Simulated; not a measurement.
# I−: energies up the ladder

Wanted for I−: energies up the ladder. Charge -1.

Method: the levels named in each step.

## Step 1: The structure to begin with

Coordinates:

```xyz
1

I     0.0000    0.0000    0.0000
```

## Step 2: Single point, PBE0/def2-TZVPPD

input.yaml reads:

```yaml
crystal:
  periodic: [false, false, false]
  atoms:
    - { symbol: I, position_ang: [0.0, 0.0, 0.0] }
total_charge: -1
basis:
  gaussian: { orbitals: def2-TZVPPD.json }
hamiltonian:
  xc: pbe0
```

Command:

```bash
dft run input.yaml --threads 2 --pin off --max-ram 5120MiB --backend cpu --events-out ev --progress --plain --runs-dir out
```

What it wrote:

```text
Warning: RAYON_NUM_THREADS=2 ignored (pool sized by the plan → 2); use --threads N
Engine: dft, x86_64-unknown-linux-gnu
Functional definition: PBE0
  parameter a = 0.25
  parameter kappa = 0.804
  parameter beta = 0.06672455060314922
  exchange = (1 - a)*pbe_x(kappa = kappa, mu = beta*pi^2/3) + a*exact_x
  correlation = pbe_c(beta = beta)
400 factors; their error is unknown
mean field evaluation 1: about -8102.6893 eV, gradient 2.1e1 eV
mean field evaluation 2: about -8102.7814 eV, gradient 2.1e1 eV
mean field evaluation 4: about -8103.6370 eV, gradient 8.3e-2 eV
mean field evaluation 8: about -8103.8882 eV, gradient 7.9e-5 eV
mean field -8103.88824181 eV, -297.8123998737 hartree, gradient 2.2e-6 eV, S^2 0.000000; 0 other end points of the search recorded, 0 dependent functions left out
reference -8103.88826645 eV, -297.8124007793 hartree; 13, 13 occupied and 46, 46 virtual orbitals, 400 factors
Total energy: -8103.88826645 eV, -297.8124007793 hartree
```

Run time: 0.45 s. Hardware: 2 threads of Intel Xeon Platinum 8488C (Sapphire Rapids), shared host; peak memory 0.093 GiB.

## Step 3: Single point, PBE/def2-TZVPPD

input.yaml, as its differences from that of step 2:

```diff
@@ -8,2 +8,2 @@
 hamiltonian:
-  xc: pbe0
+  xc: pbe
```

Command:

```bash
dft run input.yaml --threads 2 --pin off --max-ram 5120MiB --backend cpu --events-out ev --progress --plain --runs-dir out
```

What it wrote:

```text
Warning: RAYON_NUM_THREADS=2 ignored (pool sized by the plan → 2); use --threads N
[... 1 set-up line as earlier in the session ...]
Functional definition: PBE
[... 2 set-up lines as earlier in the session ...]
  exchange = pbe_x(kappa = kappa, mu = beta*pi^2/3)
[... 1 set-up line as earlier in the session ...]
366 factors; their error is unknown
mean field evaluation 1: about -8100.3936 eV, gradient 3.1e1 eV
mean field evaluation 2: about -8099.2136 eV, gradient 4.2e1 eV
mean field evaluation 4: about -8103.1495 eV, gradient 9.5e-1 eV
mean field evaluation 8: about -8103.1459 eV, gradient 8.4e-4 eV
mean field -8103.14592298 eV, -297.7851201599 hartree, gradient 4.2e-5 eV, S^2 0.000000; 0 other end points of the search recorded, 0 dependent functions left out
reference -8103.14595345 eV, -297.7851212799 hartree; 13, 13 occupied and 46, 46 virtual orbitals, 366 factors
Total energy: -8103.14595345 eV, -297.7851212799 hartree
```

Wall time 0.33 s (2 threads of Intel Xeon Platinum 8488C (Sapphire Rapids), shared host); peak memory 0.084 GiB.

## Step 4: Single point, r2SCAN/def2-TZVPPD

input.yaml, as its differences from that of step 3:

```diff
@@ -8,2 +8,2 @@
 hamiltonian:
-  xc: pbe
+  xc: r2scan
```

Command:

```bash
dft run input.yaml --threads 2 --pin off --max-ram 5120MiB --backend cpu --events-out ev --progress --plain --runs-dir out
```

What it wrote:

```text
Warning: RAYON_NUM_THREADS=2 ignored (pool sized by the plan → 2); use --threads N
[... 1 set-up line as earlier in the session ...]
Functional definition: r2SCAN
  parameter k0 = 0.174
  parameter k1 = 0.065
  parameter a1 = 4.9479
  exchange = r2scan_x(k0 = k0, k1 = k1, a1 = a1)
  correlation = r2scan_c
366 factors; their error is unknown
mean field evaluation 1: about -8105.4837 eV, gradient 2.3e1 eV
mean field evaluation 2: about -8105.1880 eV, gradient 2.8e1 eV
mean field evaluation 4: about -8106.6971 eV, gradient 2.6e-1 eV
mean field evaluation 8: about -8106.6893 eV, gradient 1.6e-4 eV
mean field -8106.68925850 eV, -297.9153353386 hartree, gradient 1.9e-5 eV, S^2 0.000000; 0 other end points of the search recorded, 0 dependent functions left out
reference -8106.68927074 eV, -297.9153357882 hartree; 13, 13 occupied and 46, 46 virtual orbitals, 366 factors
Total energy: -8106.68927074 eV, -297.9153357882 hartree
```

Wall time 0.56 s (2 threads of Intel Xeon Platinum 8488C (Sapphire Rapids), shared host); peak memory 0.095 GiB.

## Step 5: Single point, B3LYP/def2-TZVPPD

input.yaml, as its differences from that of step 4:

```diff
@@ -8,2 +8,2 @@
 hamiltonian:
-  xc: r2scan
+  xc: { name: B3LYP }
```

Command:

```bash
dft run input.yaml --threads 2 --pin off --max-ram 5120MiB --backend cpu --events-out ev --progress --plain --runs-dir out
```

What it wrote:

```text
Warning: RAYON_NUM_THREADS=2 ignored (pool sized by the plan → 2); use --threads N
[... 1 set-up line as earlier in the session ...]
Functional definition: B3LYP
  parameter a0 = 0.2
  parameter ax = 0.72
  parameter ac = 0.81
  exchange = (1 - a0 - ax)*slater_x + ax*b88_x + a0*exact_x
  correlation = (1 - ac)*vwn_rpa_c + ac*lyp_c
395 factors; their error is unknown
mean field evaluation 1: about -8104.7172 eV, gradient 2.3e1 eV
mean field evaluation 2: about -8104.5864 eV, gradient 2.7e1 eV
mean field evaluation 4: about -8106.0755 eV, gradient 2.2e-1 eV
mean field evaluation 8: about -8106.2769 eV, gradient 1.3e-3 eV
mean field -8106.27694282 eV, -297.9001830166 hartree, gradient 8.3e-6 eV, S^2 0.000000; 0 other end points of the search recorded, 0 dependent functions left out
reference -8106.27709120 eV, -297.9001884697 hartree; 13, 13 occupied and 46, 46 virtual orbitals, 395 factors
Total energy: -8106.27709120 eV, -297.9001884697 hartree
```

Wall time 0.37 s (2 threads of Intel Xeon Platinum 8488C (Sapphire Rapids), shared host); peak memory 0.093 GiB.

## Step 6: Single point, wB97M-V/def2-TZVPPD

input.yaml, as its differences from that of step 5:

```diff
@@ -8,2 +8,2 @@
 hamiltonian:
-  xc: { name: B3LYP }
+  xc: { name: wB97M-V }
```

Command:

```bash
dft run input.yaml --threads 2 --pin off --max-ram 5120MiB --backend cpu --events-out ev --progress --plain --runs-dir out
```

What it wrote (excerpt; [...] marks lines left out):

```text
Warning: RAYON_NUM_THREADS=2 ignored (pool sized by the plan → 2); use --threads N
[...]
Functional definition: wB97M-V
[...]
  gx(w, u) = 1 - cx + cx01*u + cx10*w
  gss(w, u) = css00 + css04*u^4 + css10*w + css20*w^2 + css43*w^4*u^3
  gos(w, u) = cos00 + cos10*w + (cos20 + cos21*u)*w^2 + (cos60 + cos61*u)*w^6
[...]
      + integral(e_c_pw_mod_opposite_spin*gos(b97_w_opposite, b97_u_opposite)) + vv10(b, c)
380 factors; their error is unknown
81 factors; integrals over basis functions are off by at most 2.4e-4 eV
[...]
mean field -8103.06468670 eV, -297.7821347817 hartree, gradient 1.6e-5 eV, S^2 0.000000; 0 other end points of the search recorded, 0 dependent functions left out
reference -8103.06472870 eV, -297.7821363250 hartree; 13, 13 occupied and 46, 46 virtual orbitals, 380 factors
Total energy: -8103.06472870 eV, -297.7821363250 hartree
```

It took 0.74 s on 2 threads of Intel Xeon Platinum 8488C (Sapphire Rapids), shared host; peak memory 0.13 GiB.

## Step 7: Single point, B2PLYP/def2-TZVPPD

input.yaml, as its differences from that of step 6:

```diff
@@ -8,2 +8,2 @@
 hamiltonian:
-  xc: { name: wB97M-V }
+  xc: { name: B2PLYP }
```

Command:

```bash
dft run input.yaml --threads 2 --pin off --max-ram 5120MiB --backend cpu --events-out ev --progress --plain --runs-dir out
```

What it wrote:

```text
Warning: RAYON_NUM_THREADS=2 ignored (pool sized by the plan → 2); use --threads N
[... 1 set-up line as earlier in the session ...]
Functional definition: B2PLYP
  parameter a = 0.53
  parameter c = 0.27
  exchange = (1 - a)*b88_x + a*exact_x
  correlation = (1 - c)*lyp_c + c*(mp2_os + mp2_ss)
364 factors; integrals over basis functions are off by at most 1.8e-4 eV
mean field evaluation 1: about -8094.2948 eV, gradient 1.6e1 eV
mean field evaluation 2: about -8094.2955 eV, gradient 1.6e1 eV
mean field evaluation 4: about -8094.7884 eV, gradient 5.0e-1 eV
mean field evaluation 8: about -8094.7892 eV, gradient 3.1e-4 eV
mean field -8094.78922790 eV, -297.4780172800 hartree, gradient 9.9e-7 eV, S^2 0.000000; 0 other end points of the search recorded, 0 dependent functions left out
4 core orbitals not correlated: weight in the atoms' cores, before any rotation towards them, 1.000 or more for the frozen orbitals, at most 0.000 for the correlated occupied ones
reference -8094.78932275 eV, -297.4780207659 hartree; 9, 9 occupied and 46, 46 virtual orbitals, 364 factors
second order -15.69291597 eV of doubles, -0.00000000 eV of singles
Total energy: -8099.02641006 eV, -297.6337308526 hartree
```

Run time: 0.45 s. Hardware: 2 threads of Intel Xeon Platinum 8488C (Sapphire Rapids), shared host; peak memory 0.093 GiB.

## Step 8: Single point, LDA/def2-TZVPPD

input.yaml, as its differences from that of step 7:

```diff
@@ -8,2 +8,2 @@
 hamiltonian:
-  xc: { name: B2PLYP }
+  xc: lda
```

Command:

```bash
dft run input.yaml --threads 2 --pin off --max-ram 5120MiB --backend cpu --events-out ev --progress --plain --runs-dir out
```

What it wrote:

```text
Warning: RAYON_NUM_THREADS=2 ignored (pool sized by the plan → 2); use --threads N
[... 1 set-up line as earlier in the session ...]
Functional definition: SPW92
  exchange = slater_x
  correlation = pw_c
366 factors; their error is unknown
mean field evaluation 1: about -8089.4971 eV, gradient 3.2e1 eV
mean field evaluation 2: about -8088.0272 eV, gradient 4.3e1 eV
mean field evaluation 4: about -8092.1026 eV, gradient 1.1e0 eV
mean field evaluation 8: about -8092.1007 eV, gradient 5.4e-4 eV
mean field -8092.10068160 eV, -297.3792150259 hartree, gradient 2.0e-5 eV, S^2 0.000000; 0 other end points of the search recorded, 0 dependent functions left out
reference -8092.10071179 eV, -297.3792161355 hartree; 13, 13 occupied and 46, 46 virtual orbitals, 366 factors
Total energy: -8092.10071179 eV, -297.3792161355 hartree
```

It took 0.2 s on 2 threads of Intel Xeon Platinum 8488C (Sapphire Rapids), shared host; peak memory 0.082 GiB.

## Step 9: Single point, PBE0/def2-SVPD

input.yaml, as its differences from that of step 8:

```diff
@@ -6,4 +6,4 @@
 basis:
-  gaussian: { orbitals: def2-TZVPPD.json }
+  gaussian: { orbitals: def2-SVPD }
 hamiltonian:
-  xc: lda
+  xc: pbe0
```

Command:

```bash
dft run input.yaml --threads 2 --pin off --max-ram 5120MiB --backend cpu --events-out ev --progress --plain --runs-dir out
```

What it wrote (excerpt; [...] marks lines left out):

```text
Warning: RAYON_NUM_THREADS=2 ignored (pool sized by the plan → 2); use --threads N
[... 7 set-up lines as earlier in the session ...]
190 factors; integrals over basis functions are off by at most 1.6e-4 eV
mean field evaluation 1: about -8102.8979 eV, gradient 1.7e1 eV
mean field evaluation 2: about -8103.0822 eV, gradient 1.6e1 eV
mean field evaluation 4: about -8103.7372 eV, gradient 5.7e-1 eV
mean field evaluation 8: about -8103.7383 eV, gradient 1.7e-3 eV
mean field -8103.73826194 eV, -297.8068882151 hartree, gradient 3.6e-6 eV, S^2 0.000000; 0 other end points of the search recorded, 0 dependent functions left out
reference -8103.73828068 eV, -297.8068889038 hartree; 13, 13 occupied and 22, 22 virtual orbitals, 190 factors
Total energy: -8103.73828068 eV, -297.8068889038 hartree
```

Run time: 0.2 s. Hardware: 2 threads of Intel Xeon Platinum 8488C (Sapphire Rapids), shared host; peak memory 0.079 GiB.

## Step 10: Single point, PBE/def2-SVPD

input.yaml, as its differences from that of step 9:

```diff
@@ -8,2 +8,2 @@
 hamiltonian:
-  xc: pbe0
+  xc: pbe
```

Command:

```bash
dft run input.yaml --threads 2 --pin off --max-ram 5120MiB --backend cpu --events-out ev --progress --plain --runs-dir out
```

What it wrote (excerpt; [...] marks lines left out):

```text
Warning: RAYON_NUM_THREADS=2 ignored (pool sized by the plan → 2); use --threads N
[... 6 set-up lines as earlier in the session ...]
357 factors; their error is unknown
mean field evaluation 1: about -8100.5691 eV, gradient 2.7e1 eV
mean field evaluation 2: about -8099.8333 eV, gradient 3.2e1 eV
mean field evaluation 4: about -8102.9804 eV, gradient 6.7e-1 eV
mean field evaluation 8: about -8102.9773 eV, gradient 2.4e-4 eV
mean field -8102.97729135 eV, -297.7789230619 hartree, gradient 1.1e-6 eV, S^2 0.000000; 0 other end points of the search recorded, 0 dependent functions left out
reference -8102.97731556 eV, -297.7789239517 hartree; 13, 13 occupied and 22, 22 virtual orbitals, 357 factors
Total energy: -8102.97731556 eV, -297.7789239517 hartree
```

It took 0.2 s on 2 threads of Intel Xeon Platinum 8488C (Sapphire Rapids), shared host; peak memory 0.078 GiB.

## Step 11: Single point, CCSD(T)/def2-TZVPPD

input.yaml reads:

```yaml
crystal:
  periodic: [false, false, false]
  atoms:
    - { symbol: I, position_ang: [0.0, 0.0, 0.0] }
total_charge: -1
basis:
  gaussian: { orbitals: def2-TZVPPD.json }
correlation:
  method: ccsd_t
```

Command:

```bash
dft run input.yaml --threads 2 --pin off --max-ram 5120MiB --backend cpu --events-out ev --progress --plain --runs-dir out
```

What it wrote (excerpt; [...] marks lines left out):

```text
Warning: RAYON_NUM_THREADS=2 ignored (pool sized by the plan → 2); use --threads N
[...]
Functional definition: HF
[...]
364 factors; integrals over basis functions are off by at most 1.8e-4 eV
[...]
mean field -8074.80309646 eV, -296.7435404969 hartree, gradient 1.7e-6 eV, S^2 0.000000; 0 other end points of the search recorded, 0 dependent functions left out
4 core orbitals not correlated: weight in the atoms' cores, before any rotation towards them, 1.000 or more for the frozen orbitals, at most 0.000 for the correlated occupied ones
reference -8074.80309646 eV, -296.7435404969 hartree; 9, 9 occupied and 46, 46 virtual orbitals, 364 factors
second order -13.67032416 eV of doubles, -0.00000000 eV of singles
cycle   1  -12.63429880 eV  change     1.0e0 eV  update   5.8e-2
[...]
cycle   8  -12.92608302 eV  change    1.6e-6 eV  update   6.0e-6
perturbative correction -0.25956613 eV, -0.0095388795 hartree
Total energy: -8087.98874562 eV, -297.2281041658 hartree
```

Wall time 0.44 s (2 threads of Intel Xeon Platinum 8488C (Sapphire Rapids), shared host); peak memory 0.12 GiB.

## Step 12: Single point, CCSD(T)/def2-QZVPPD

input.yaml, as its differences from that of step 11:

```diff
@@ -6,3 +6,3 @@
 basis:
-  gaussian: { orbitals: def2-TZVPPD.json }
+  gaussian: { orbitals: def2-QZVPPD.json }
 correlation:
```

Command:

```bash
dft run input.yaml --threads 2 --pin off --max-ram 5120MiB --backend cpu --events-out ev --progress --plain --runs-dir out
```

What it wrote (excerpt; [...] marks lines left out):

```text
Warning: RAYON_NUM_THREADS=2 ignored (pool sized by the plan → 2); use --threads N
[...]
[... 1 set-up line as earlier in the session ...]
[...]
562 factors; integrals over basis functions are off by at most 1.5e-4 eV
[...]
mean field -8074.81552527 eV, -296.7439972472 hartree, gradient 3.0e-6 eV, S^2 0.000000; 0 other end points of the search recorded, 0 dependent functions left out
4 core orbitals not correlated: weight in the atoms' cores, before any rotation towards them, 1.000 or more for the frozen orbitals, at most 0.000 for the correlated occupied ones
reference -8074.81552527 eV, -296.7439972472 hartree; 9, 9 occupied and 78, 78 virtual orbitals, 562 factors
second order -18.35025493 eV of doubles, -0.00000000 eV of singles
cycle   1  -16.62958776 eV  change     1.7e0 eV  update   7.2e-2
[...]
cycle   8  -17.06279060 eV  change    4.7e-6 eV  update   5.4e-6
perturbative correction -0.41758217 eV, -0.0153458617 hartree
Total energy: -8092.29589805 eV, -297.3863890981 hartree
```

Wall time 1.3 s (2 threads of Intel Xeon Platinum 8488C (Sapphire Rapids), shared host); peak memory 0.24 GiB.

## Step 13: Extrapolation to the basis-set limit

CCSD(T)/CBS estimate, frozen core: CCSD(T) correlation extrapolated, from def2-TZVPPD and def2-QZVPPD: mean field -8074.8172 eV, total -8095.4789 eV. The exponents are 7.88 (mean field) and 2.97 (correlation).

## Step 14: Total energies

```csv
level,energy (eV),CPU time
PBE0/def2-TZVPPD,-8103.8883,0.36 s
PBE/def2-TZVPPD,-8103.1460,0.3 s
r2SCAN/def2-TZVPPD,-8106.6893,0.65 s
B3LYP/def2-TZVPPD,-8106.2771,0.4 s
wB97M-V/def2-TZVPPD,-8103.0647,1.2 s
B2PLYP/def2-TZVPPD,-8099.0264,0.65 s
LDA/def2-TZVPPD,-8092.1007,0.22 s
PBE0/def2-SVPD,-8103.7383,0.24 s
PBE/def2-SVPD,-8102.9773,0.22 s
CCSD(T)/def2-TZVPPD,-8087.9887,0.68 s
CCSD(T)/def2-QZVPPD,-8092.2959,2.2 s
CCSD(T)/CBS,-8095.4789,-
```

## Step 15: Results

| quantity | value |
| --- | --- |
| energy at CCSD(T)/CBS | -8095.479 eV |

**Reading.** These totals serve in differences with atoms or fragments at the same level; alone they don't rank the methods. Heavy atoms carry effective core potentials in def2 sets, and spin-orbit coupling is left out.
